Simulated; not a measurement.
# C5H4O3 (citraconic anhydride): B3LYP/6-31G(d) (spherical functions)

What is the electronic atomisation energy of C5H4O3 (citraconic anhydride) at B3LYP/6-31G* (spherical functions)? 

Program for the calculation: unnamed code.

40 further runs of the same task are left out: 40 set aside as unsound or not needed. Runs told in other sessions of the task aren't counted.

## Step 1: The structure to begin with

The species is C5H4O3 (12 atoms), meant as a singlet with charge 0. SMILES: `CC1=CC(=O)OC1=O`. The coordinates come from a PBE0-D4/def2-TZVP relaxation.

Bond lengths: C1–C2 1.476 Å, C2–C3 1.332 Å, C3–C4 1.474 Å, C4–O5 1.187 Å, C4–O6 1.385 Å, C2–C7 1.493 Å, O6–C7 1.371 Å, C7–O8 1.188 Å, C1–H9 1.093 Å, C1–H10 1.089 Å, C1–H11 1.093 Å, C3–H12 1.080 Å. Some angles: C1–C2–C3 132.0°, C1–C2–C7 121.3°, C3–C2–C7 106.7°, C2–C3–C4 108.7°, C3–C4–O5 130.2°, C3–C4–O6 107.8°, O5–C4–O6 122.0°, C4–O6–C7 108.3°, C2–C7–O6 108.5°, C2–C7–O8 128.5°.

## Step 2: The energy at B3LYP/6-31G(d) (spherical functions)

Contents of run.yaml:

```yaml
crystal:
  periodic: [false, false, false]
  atoms:
    - {symbol: C, position_ang: [0.713710, -1.599350, -0.135210]}
    - {symbol: C, position_ang: [0.131570, -0.247410, -0.032160]}
    - {symbol: C, position_ang: [0.567180, 0.944030, -0.438050]}
    - {symbol: C, position_ang: [-0.431120, 1.963650, -0.067130]}
    - {symbol: O, position_ang: [-0.428820, 3.137560, -0.243250]}
    - {symbol: O, position_ang: [-1.475470, 1.319430, 0.575970]}
    - {symbol: C, position_ang: [-1.189580, -0.020470, 0.625950]}
    - {symbol: O, position_ang: [-1.915070, -0.818660, 1.124880]}
    - {symbol: H, position_ang: [0.839910, -2.031150, 0.861110]}
    - {symbol: H, position_ang: [1.675910, -1.584020, -0.644930]}
    - {symbol: H, position_ang: [0.030900, -2.262740, -0.672450]}
    - {symbol: H, position_ang: [1.480870, 1.199160, -0.954740]}
basis:
  gaussian:
    orbitals: 6-31G_st_-spherical.json
hamiltonian:
  xc: {name: B3LYP}
accuracy: high
output: {orbitals: {seedname: orbitals}}
```

The basis set 6-31G* is read from a file made from the Basis Set Exchange's data (not shown).

Command:

```sh
$ dft run run.yaml --threads 1 --pin off --max-ram 3480MiB --events-out events.jsonl --progress --plain --runs-dir runs
```

The log of the run:

```text
Warning: RAYON_NUM_THREADS=1 ignored (pool sized by the plan → 1); use --threads N
Functional definition: B3LYP
  name "B3LYP"
  parameter a0 = 0.2
  parameter ax = 0.72
  parameter ac = 0.81
  exchange = (1 - a0 - ax)*slater_x + ax*b88_x + a0*exact_x
  correlation = (1 - ac)*vwn_rpa_c + ac*lyp_c
2890 factors; integrals over basis functions are off by at most 9.1e-9 eV
mean field evaluation 1: about -11381.1701 eV, gradient 7.1e1 eV
mean field evaluation 2: about -11364.8081 eV, gradient 1.2e2 eV
mean field evaluation 4: about -11390.4465 eV, gradient 6.0e0 eV
mean field evaluation 8: about -11390.8505 eV, gradient 1.1e0 eV
mean field evaluation 16: about -11390.8534 eV, gradient 5.8e-4 eV
mean field -11390.85341811 eV, -418.6061421179 hartree, gradient 2.8e-8 eV, S^2 0.000000; 0 other end points of the search recorded, 0 dependent functions left out
reference -11390.85345203 eV, -418.6061433642 hartree; 29, 29 occupied and 91, 91 virtual orbitals, 2890 factors
Total energy: -11390.85345203 eV, -418.6061433642 hartree
```

It took 12 s on 1 thread of Intel Xeon Platinum 8488C (Sapphire Rapids), shared host; peak memory 0.53 GiB.

## Step 3: The C atom

Contents of input.yaml:

```yaml
crystal:
  periodic: [false, false, false]
  atoms:
    - {symbol: C, position_ang: [0.000000, 0.000000, 0.000000]}
basis:
  gaussian: {orbitals: 6-31G_st_-spherical.json}
magnetization: {spin_polarized: true, initial_magnetization: 2}
hamiltonian: {xc: {name: B3LYP}}
accuracy: high
```

The basis set 6-31G* is read from a file made from the Basis Set Exchange's data (not shown).

Run the same way, it converges to -37.84469 Eh (log not shown).

## Step 4: The H atom, same level

Contents of in.yaml:

```yaml
crystal:
  periodic: [false, false, false]
  atoms:
    - {symbol: H, position_ang: [0.000000, 0.000000, 0.000000]}
basis:
  gaussian:
    orbitals: "6-31G*"
total_charge: 0
magnetization:
  spin_polarized: true
  initial_magnetization: 1
hamiltonian:
  xc: {name: B3LYP}
accuracy: high
```

Run the same way, it converges to -0.50027 Eh (log not shown).

## Step 5: The O atom at the same level

Contents of job.yaml:

```yaml
crystal:
  periodic: [false, false, false]
  atoms:
    - {symbol: O, position_ang: [0.000000, 0.000000, 0.000000]}
basis:
  gaussian: {orbitals: 6-31G_st_-spherical.json}
magnetization: {spin_polarized: true, initial_magnetization: 2}
hamiltonian: {xc: {name: B3LYP}}
accuracy: high
```

The basis set 6-31G* is read from a file made from the Basis Set Exchange's data (not shown).

Run the same way, it converges to -75.05940 Eh (log not shown).

## Step 6: Results

Level: B3LYP/6-31G* (spherical functions).

| quantity | value |
| --- | --- |
| molecule: total energy | -418.60614 Eh |
| molecule: HOMO energy | -7.93 eV |
| molecule: LUMO energy | -2.80 eV |
| molecule: HOMO–LUMO gap | 5.13 eV |
| C atom: total energy | -37.84469 Eh |
| C atom: ⟨S²⟩ | 2.002 |
| H atom: total energy | -0.50027 Eh |
| H atom: ⟨S²⟩ | 0.750 |
| O atom: total energy | -75.05940 Eh |
| O atom: ⟨S²⟩ | 2.002 |
| electronic atomisation energy | 59.957 eV |

What this shows: Taking the molecule apart into free atoms costs 59.96 eV (1383 kcal/mol), before zero-point energy and without spin-orbit coupling.
